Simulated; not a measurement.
# AlClF3H3OZr: two geometries relaxed, part 2 of 2

Are the two ends of the reaction (ligand exchange) separate minima, and which lies lower? Each is relaxed from a guess. Meant to form: Zr1–O6, H10–Cl2; to break: Zr1–Cl2, H10–O6. The start is a guess near the saddle point, from which both ends are pulled out.

RKS PBE-D4/def2-SVP. Earlier steps stand in the parts before.

### 6 More of the same log: pulled along the bonds that form and break, towards end B

Output, continued:

```text
relax step  11: F+E_penalty+E_count = -30624.33933008 eV  Δ(F+E_penalty+E_count) = -4.249e-2 eV  max|allowed force component| = 1.107e0 eV/Å  E_restraint = 0.03194037 eV  max|allowed force component, restraints' pulls added| = 2.920e-1 eV/Å  Δτ_max = 0.1933 Å  (35 SCF iters, accepted)
  distance Zr 0 - O 5 = 2.0316 Å
  distance H 9 - Cl 1 = 1.3447 Å
  distance Zr 0 - Cl 1 = 3.7231 Å
  distance H 9 - O 5 = 2.2121 Å
these checks for a lower state are left out or cut short: starts, cluster_reference, orbital_swaps, neighbouring_geometries, increment
1427 factors; their error is unknown
mean field -30624.13640247 eV, -1125.4162550054 hartree, gradient 1.4e-5 eV, S^2 0.000000; 0 other end points of the search recorded, 0 dependent functions left out
the calculation of the forces begins
reference -30624.13648140 eV, -1125.4162579063 hartree; 40, 40 occupied and 98, 98 virtual orbitals, 1427 factors
relax step  12: F+E_penalty+E_count = -30624.37697420 eV  Δ(F+E_penalty+E_count) = -3.764e-2 eV  max|allowed force component| = 1.031e0 eV/Å  E_restraint = 0.03015099 eV  max|allowed force component, restraints' pulls added| = 4.350e-1 eV/Å  Δτ_max = 0.1924 Å  (35 SCF iters, accepted)
  distance Zr 0 - O 5 = 2.0318 Å
  distance H 9 - Cl 1 = 1.3478 Å
  distance Zr 0 - Cl 1 = 3.7253 Å
  distance H 9 - O 5 = 2.2153 Å
these checks for a lower state are left out or cut short: starts, cluster_reference, orbital_swaps, neighbouring_geometries, increment
1427 factors; their error is unknown
mean field -30624.14072219 eV, -1125.4164137524 hartree, gradient 1.5e-5 eV, S^2 0.000000; 0 other end points of the search recorded, 0 dependent functions left out
the calculation of the forces begins
reference -30624.14080113 eV, -1125.4164166533 hartree; 40, 40 occupied and 98, 98 virtual orbitals, 1427 factors
relax step  13: F+E_penalty+E_count = -30624.38022911 eV  Δ(F+E_penalty+E_count) = -3.255e-3 eV  max|allowed force component| = 1.119e0 eV/Å  E_restraint = 0.03130529 eV  max|allowed force component, restraints' pulls added| = 6.536e-1 eV/Å  Δτ_max = 0.1966 Å  (34 SCF iters, accepted)
  distance Zr 0 - O 5 = 2.0275 Å
  distance H 9 - Cl 1 = 1.3537 Å
  distance Zr 0 - Cl 1 = 3.7240 Å
  distance H 9 - O 5 = 2.2096 Å
these checks for a lower state are left out or cut short: starts, cluster_reference, orbital_swaps, neighbouring_geometries, increment
1427 factors; their error is unknown
mean field -30624.23378318 eV, -1125.4198336807 hartree, gradient 1.3e-5 eV, S^2 0.000000; 0 other end points of the search recorded, 0 dependent functions left out
the calculation of the forces begins
reference -30624.23386201 eV, -1125.4198365774 hartree; 40, 40 occupied and 98, 98 virtual orbitals, 1427 factors
relax step  14: F+E_penalty+E_count = -30624.47513958 eV  Δ(F+E_penalty+E_count) = -9.491e-2 eV  max|allowed force component| = 1.157e0 eV/Å  E_restraint = 0.04245211 eV  max|allowed force component, restraints' pulls added| = 1.458e-1 eV/Å  Δτ_max = 0.2000 Å  (35 SCF iters, accepted)
  distance Zr 0 - O 5 = 2.0248 Å
  distance H 9 - Cl 1 = 1.3430 Å
  distance Zr 0 - Cl 1 = 3.7139 Å
  distance H 9 - O 5 = 2.2059 Å
these checks for a lower state are left out or cut short: starts, cluster_reference, orbital_swaps, neighbouring_geometries, increment
1427 factors; their error is unknown
mean field evaluation 128: about -30624.3068 eV, gradient 3.1e-3 eV
mean field -30624.24460250 eV, -1125.4202312835 hartree, gradient 1.3e-5 eV, S^2 0.000000; 0 other end points of the search recorded, 0 dependent functions left out
the calculation of the forces begins
reference -30624.24468143 eV, -1125.4202341838 hartree; 40, 40 occupied and 98, 98 virtual orbitals, 1427 factors
relax step  15: F+E_penalty+E_count = -30624.48511036 eV  Δ(F+E_penalty+E_count) = -9.971e-3 eV  max|allowed force component| = 1.171e0 eV/Å  E_restraint = 0.03921495 eV  max|allowed force component, restraints' pulls added| = 4.525e-1 eV/Å  Δτ_max = 0.1955 Å  (35 SCF iters, accepted)
  distance Zr 0 - O 5 = 2.0262 Å
  distance H 9 - Cl 1 = 1.3446 Å
  distance Zr 0 - Cl 1 = 3.7263 Å
  distance H 9 - O 5 = 2.2129 Å
these checks for a lower state are left out or cut short: starts, cluster_reference, orbital_swaps, neighbouring_geometries, increment
1427 factors; their error is unknown
mean field -30624.26305882 eV, -1125.4209095405 hartree, gradient 2.7e-5 eV, S^2 0.000000; 0 other end points of the search recorded, 0 dependent functions left out
the calculation of the forces begins
reference -30624.26313713 eV, -1125.4209124186 hartree; 40, 40 occupied and 98, 98 virtual orbitals, 1427 factors
relax step  16: F+E_penalty+E_count = -30624.50500122 eV  Δ(F+E_penalty+E_count) = -1.989e-2 eV  max|allowed force component| = 1.216e0 eV/Å  E_restraint = 0.04375406 eV  max|allowed force component, restraints' pulls added| = 7.675e-2 eV/Å  Δτ_max = 0.2000 Å  (29 SCF iters, accepted)
  distance Zr 0 - O 5 = 2.0254 Å
  distance H 9 - Cl 1 = 1.3405 Å
  distance Zr 0 - Cl 1 = 3.7149 Å
  distance H 9 - O 5 = 2.2045 Å
these checks for a lower state are left out or cut short: starts, cluster_reference, orbital_swaps, neighbouring_geometries, increment
1427 factors; their error is unknown
mean field -30624.26430807 eV, -1125.4209554497 hartree, gradient 2.1e-5 eV, S^2 0.000000; 0 other end points of the search recorded, 0 dependent functions left out
the calculation of the forces begins
reference -30624.26438610 eV, -1125.4209583172 hartree; 40, 40 occupied and 98, 98 virtual orbitals, 1427 factors
relax step  17: F+E_penalty+E_count = -30624.50639670 eV  Δ(F+E_penalty+E_count) = -1.395e-3 eV  max|allowed force component| = 1.211e0 eV/Å  E_restraint = 0.04083279 eV  max|allowed force component, restraints' pulls added| = 9.616e-2 eV/Å  Δτ_max = 0.1791 Å  (29 SCF iters, accepted)
  distance Zr 0 - O 5 = 2.0265 Å
  distance H 9 - Cl 1 = 1.3417 Å
  distance Zr 0 - Cl 1 = 3.7146 Å
  distance H 9 - O 5 = 2.2094 Å
1427 factors; their error is unknown
mean field evaluation 160: about -30624.2643 eV, gradient 2.7e-2 eV
mean field -30624.26430807 eV, -1125.4209554497 hartree, gradient 2.1e-5 eV, S^2 0.000000; 1 other end points of the search recorded, 0 dependent functions left out
the calculation of the forces begins
reference -30624.26438610 eV, -1125.4209583172 hartree; 40, 40 occupied and 98, 98 virtual orbitals, 1427 factors
Total energy: -30624.50647473 eV, -1125.4298549101 hartree
Atom 0 at    -0.225878    -0.110604    -0.583562 Å, force    -1.210701    -0.235010     0.723254 eV/Å
Atom 1 at    -0.683956     1.017662     2.925805 Å, force    -0.649729    -0.360431    -0.698279 eV/Å
Atom 2 at     1.216966    -1.038412     0.258347 Å, force     0.011053    -0.009065    -0.005575 eV/Å
Atom 3 at     0.037376     1.782385    -0.640463 Å, force    -0.003901    -0.014335     0.003141 eV/Å
Atom 4 at    -0.331621    -0.692475    -2.396992 Å, force     0.016946    -0.029717    -0.040821 eV/Å
Atom 5 at    -2.011230    -0.578490     0.253235 Å, force     1.102791     0.376197    -0.427323 eV/Å
Atom 6 at    -3.572260    -1.349613     0.352414 Å, force     0.015721     0.063218     0.064621 eV/Å
Atom 7 at    -3.748159    -2.772900    -0.349680 Å, force    -0.001628     0.060531     0.014546 eV/Å
Atom 8 at    -4.693902    -0.554759     1.177042 Å, force     0.087377    -0.081707    -0.066218 eV/Å
Atom 9 at    -1.647035     0.559005     2.111954 Å, force     0.632071     0.230319     0.432654 eV/Å
Dipole moment:    -0.456453    -0.209564    -0.033184 e Å
```

Run time: 44 s. Hardware: 4 threads of Arm Neoverse V1, shared host; peak memory 0.22 GiB.

The steps of the relaxation:

| step | energy from step 1 (eV) | largest force component (eV/Å) |
| --- | --- | --- |
| 1 | 0.0000 | 2.9913 |
| 2 | 0.5254 | 2.2572 |
| 3 | 0.5931 | 2.2445 |
| 4 | -0.1077 | 1.4836 |
| 5 | -0.6648 | 1.1868 |
| 6 | -1.0200 | 1.1596 |
| 7 | -1.3367 | 1.1560 |
| 8 | -1.5614 | 1.0209 |
| 9 | -1.6809 | 1.0465 |
| 10 | -1.7518 | 1.0233 |
| 11 | -1.7943 | 1.1070 |
| 12 | -1.8319 | 1.0308 |
| 13 | -1.8352 | 1.1193 |
| 14 | -1.9301 | 1.1569 |
| 15 | -1.9400 | 1.1707 |
| 16 | -1.9599 | 1.2155 |
| 17 | -1.9613 | 1.2107 |

Step 1 is the start. Energies and forces in the table leave out the springs, which the log lists apart; the run stops on the force with the springs' pull added.

After: Bond lengths: Zr1–F3 1.911 Å, Zr1–F4 1.912 Å, Zr1–F5 1.907 Å, Zr1–O6 2.026 Å, O6–Al7 1.744 Å, Al7–H8 1.597 Å, Al7–H9 1.603 Å, Cl2–H10 1.342 Å. Angles: F3–Zr1–F4 112.9°, F3–Zr1–F5 108.2°, F3–Zr1–O6 111.8°, F4–Zr1–F5 106.3°, F4–Zr1–O6 111.2°, F5–Zr1–O6 105.9°, Zr1–O6–Al7 156.1°, O6–Al7–H8 117.9°, O6–Al7–H9 115.9°, H8–Al7–H9 126.2°.

Pairs that crossed the distance rule for bonds on the way: came closer Cl2–H10; moved apart Zr1–Cl2.

### 7 End point B

It starts where the restrained run ended.

input.yaml reads:

```yaml
crystal:
  periodic: [false, false, false]
  atoms:
    - { symbol: Zr, position_ang: [-0.225878, -0.110604, -0.583562] }
    - { symbol: Cl, position_ang: [-0.683956, 1.017662, 2.925805] }
    - { symbol: F, position_ang: [1.216966, -1.038412, 0.258347] }
    - { symbol: F, position_ang: [0.037376, 1.782385, -0.640463] }
    - { symbol: F, position_ang: [-0.331621, -0.692475, -2.396992] }
    - { symbol: O, position_ang: [-2.01123, -0.57849, 0.253235] }
    - { symbol: Al, position_ang: [-3.57226, -1.349613, 0.352414] }
    - { symbol: H, position_ang: [-3.748159, -2.7729, -0.34968] }
    - { symbol: H, position_ang: [-4.693902, -0.554759, 1.177042] }
    - { symbol: H, position_ang: [-1.647035, 0.559005, 2.111954] }
basis:
  gaussian: { orbitals: def2-SVP }
hamiltonian:
  xc: pbe
  dispersion: d4
relax:
  f_tol: 0.03
  max_steps: 50
```

On the command line:

```
dft run input.yaml --threads 4 --pin off --max-ram 5120MiB --backend cpu --events-out ev --progress --plain --runs-dir out
```

The log of the run, shortened:

```text
Warning: RAYON_NUM_THREADS=4 ignored (pool sized by the plan → 4); use --threads N
[...]
Functional definition: PBE
[...]
1427 factors; their error is unknown
[...]
mean field -30624.26429107 eV, -1125.4209548249 hartree, gradient 7.5e-5 eV, S^2 0.000000; 0 other end points of the search recorded, 0 dependent functions left out
[...]
reference -30624.26436919 eV, -1125.4209576959 hartree; 40, 40 occupied and 98, 98 virtual orbitals, 1427 factors
relax step   1: F+E_penalty+E_count = -30624.50637968 eV  Δ(F+E_penalty+E_count) = +0.000e0 eV  max|allowed force component| = 1.211e0 eV/Å  Δτ_max = 0.0000 Å  (29 SCF iters, accepted)
[...]
relax step   8: F+E_penalty+E_count = -30624.69428618 eV  Δ(F+E_penalty+E_count) = -4.573e-3 eV  max|allowed force component| = 6.336e-2 eV/Å  Δτ_max = 0.0894 Å  (31 SCF iters, accepted)
[...]
relax step  15: F+E_penalty+E_count = -30624.89881344 eV  Δ(F+E_penalty+E_count) = +3.698e-2 eV  max|allowed force component| = 4.246e0 eV/Å  Δτ_max = 0.1942 Å  (35 SCF iters, rejected (line search))
[...]
relax step  22: F+E_penalty+E_count = -30625.26324693 eV  Δ(F+E_penalty+E_count) = -3.440e-3 eV  max|allowed force component| = 9.753e-2 eV/Å  Δτ_max = 0.0798 Å  (30 SCF iters, accepted)
[...]
relax step  28: F+E_penalty+E_count = -30625.84228141 eV  Δ(F+E_penalty+E_count) = -2.385e-1 eV  max|allowed force component| = 7.539e-1 eV/Å  Δτ_max = 0.1909 Å  (30 SCF iters, accepted)
relax step  29: F+E_penalty+E_count = -30626.02116605 eV  Δ(F+E_penalty+E_count) = -1.789e-1 eV  max|allowed force component| = 6.234e-1 eV/Å  Δτ_max = 0.1989 Å  (32 SCF iters, accepted)
```

### 8 The log goes on: end point B relaxed

The log, continued, shortened:

```text
relax step  30: F+E_penalty+E_count = -30626.08506879 eV  Δ(F+E_penalty+E_count) = -6.390e-2 eV  max|allowed force component| = 1.204e0 eV/Å  Δτ_max = 0.1946 Å  (37 SCF iters, accepted)
[...]
relax step  33: F+E_penalty+E_count = -30626.26299058 eV  Δ(F+E_penalty+E_count) = -1.326e-2 eV  max|allowed force component| = 8.362e-1 eV/Å  Δτ_max = 0.1999 Å  (35 SCF iters, accepted)
[...]
relax step  36: F+E_penalty+E_count = -30626.31732298 eV  Δ(F+E_penalty+E_count) = -1.106e-2 eV  max|allowed force component| = 5.338e-2 eV/Å  Δτ_max = 0.0975 Å  (31 SCF iters, accepted)
[...]
relax step  39: F+E_penalty+E_count = -30626.32377058 eV  Δ(F+E_penalty+E_count) = -1.035e-3 eV  max|allowed force component| = 1.022e-1 eV/Å  Δτ_max = 0.0472 Å  (30 SCF iters, accepted)
[...]
Atom 0 at    -0.300369     0.248636     0.175564 Å, force     0.001541     0.002355    -0.003690 eV/Å
Atom 1 at     0.436063     1.070615     2.278458 Å, force     0.001598    -0.000418     0.002107 eV/Å
Atom 2 at     1.094973    -0.953749    -0.296249 Å, force     0.000511     0.003446     0.000546 eV/Å
Atom 3 at    -0.316142     1.832524    -0.877157 Å, force    -0.000485    -0.003628     0.003899 eV/Å
Atom 4 at    -1.704255    -0.719453    -1.136122 Å, force    -0.003854    -0.005292    -0.000580 eV/Å
Atom 5 at    -2.037467    -0.442794     1.217293 Å, force    -0.002560     0.003907    -0.003383 eV/Å
Atom 6 at    -3.132676    -1.257313    -0.085600 Å, force     0.001304     0.000041     0.008068 eV/Å
Atom 7 at    -3.118621    -2.842490     0.064472 Å, force    -0.000844     0.004179    -0.001400 eV/Å
Atom 8 at    -4.405953    -0.356268    -0.405342 Å, force     0.002765    -0.001111    -0.001677 eV/Å
Atom 9 at    -2.175252    -0.317907     2.172784 Å, force     0.000024    -0.003479    -0.003888 eV/Å
Dipole moment:    -0.306265    -0.088537     0.349056 e Å
```

It took 1.8 min on 4 threads of Arm Neoverse V1, shared host; peak memory 0.21 GiB.

Step by step, one in 2:

| step | energy from step 1 (eV) | largest force component (eV/Å) |
| --- | --- | --- |
| 1 | 0.0000 | 1.2106 |
| 3 | -0.1441 | 0.3118 |
| 5 | -0.1734 | 0.1528 |
| 7 | -0.1833 | 0.0804 |
| 9x | -0.1800 | 0.3548 |
| 11 | -0.1947 | 0.1311 |
| 13 | -0.2606 | 0.5217 |
| 15x | -0.3924 | 4.2457 |
| 17 | -0.6500 | 0.3682 |
| 19 | -0.7382 | 0.2798 |
| 21 | -0.7534 | 0.1161 |
| 23 | -0.7655 | 0.2087 |
| 25 | -0.8311 | 0.3350 |
| 27 | -1.0974 | 0.5574 |
| 29 | -1.5148 | 0.6234 |
| 31 | -1.7168 | 0.4264 |
| 33 | -1.7566 | 0.8362 |
| 35x | -1.7938 | 0.3955 |
| 37 | -1.8152 | 0.0578 |
| 39 | -1.8174 | 0.1022 |
| 41 | -1.8183 | 0.0081 |

Step 1 is the start. 3 steps were tried and not accepted (marked x).

After: Bond lengths: Zr1–Cl2 2.375 Å, Zr1–F3 1.901 Å, Zr1–F4 1.902 Å, Zr1–F5 2.151 Å, Zr1–O6 2.140 Å, F5–Al7 1.853 Å, O6–Al7 1.887 Å, Al7–H8 1.592 Å, Al7–H9 1.592 Å, O6–H10 0.973 Å. Angles (14 of 20 angles, heavy atoms first): Cl2–Zr1–F3 102.2°, Cl2–Zr1–F4 101.8°, Cl2–Zr1–F5 153.9°, Cl2–Zr1–O6 86.1°, F3–Zr1–F4 113.3°, F3–Zr1–F5 92.5°, F3–Zr1–O6 120.8°, F4–Zr1–F5 91.8°, F4–Zr1–O6 122.1°, F5–Zr1–O6 67.8°, Zr1–F5–Al7 106.7°, Zr1–O6–Al7 105.9°, F5–Al7–O6 79.6°, Zr1–O6–H10 123.4°.

Pairs that crossed the distance rule for bonds on the way: came closer Zr1–Cl2, Zr1–Al7, F5–Al7, O6–H10; moved apart Cl2–H10.

### 9 Outcome

The summary covers parts 1 to 2.

| quantity | value |
| --- | --- |
| end A | 16 moves, 1.333 eV lower |
| end B | 37 moves, 1.818 eV lower |
| largest difference between the ends | 0.03 Å |
| end B relative to end A | +0.000 eV |

What this shows: The two relaxations end at one structure, within 0.03 Å: no second minimum was found from this start, which doesn't rule one out.
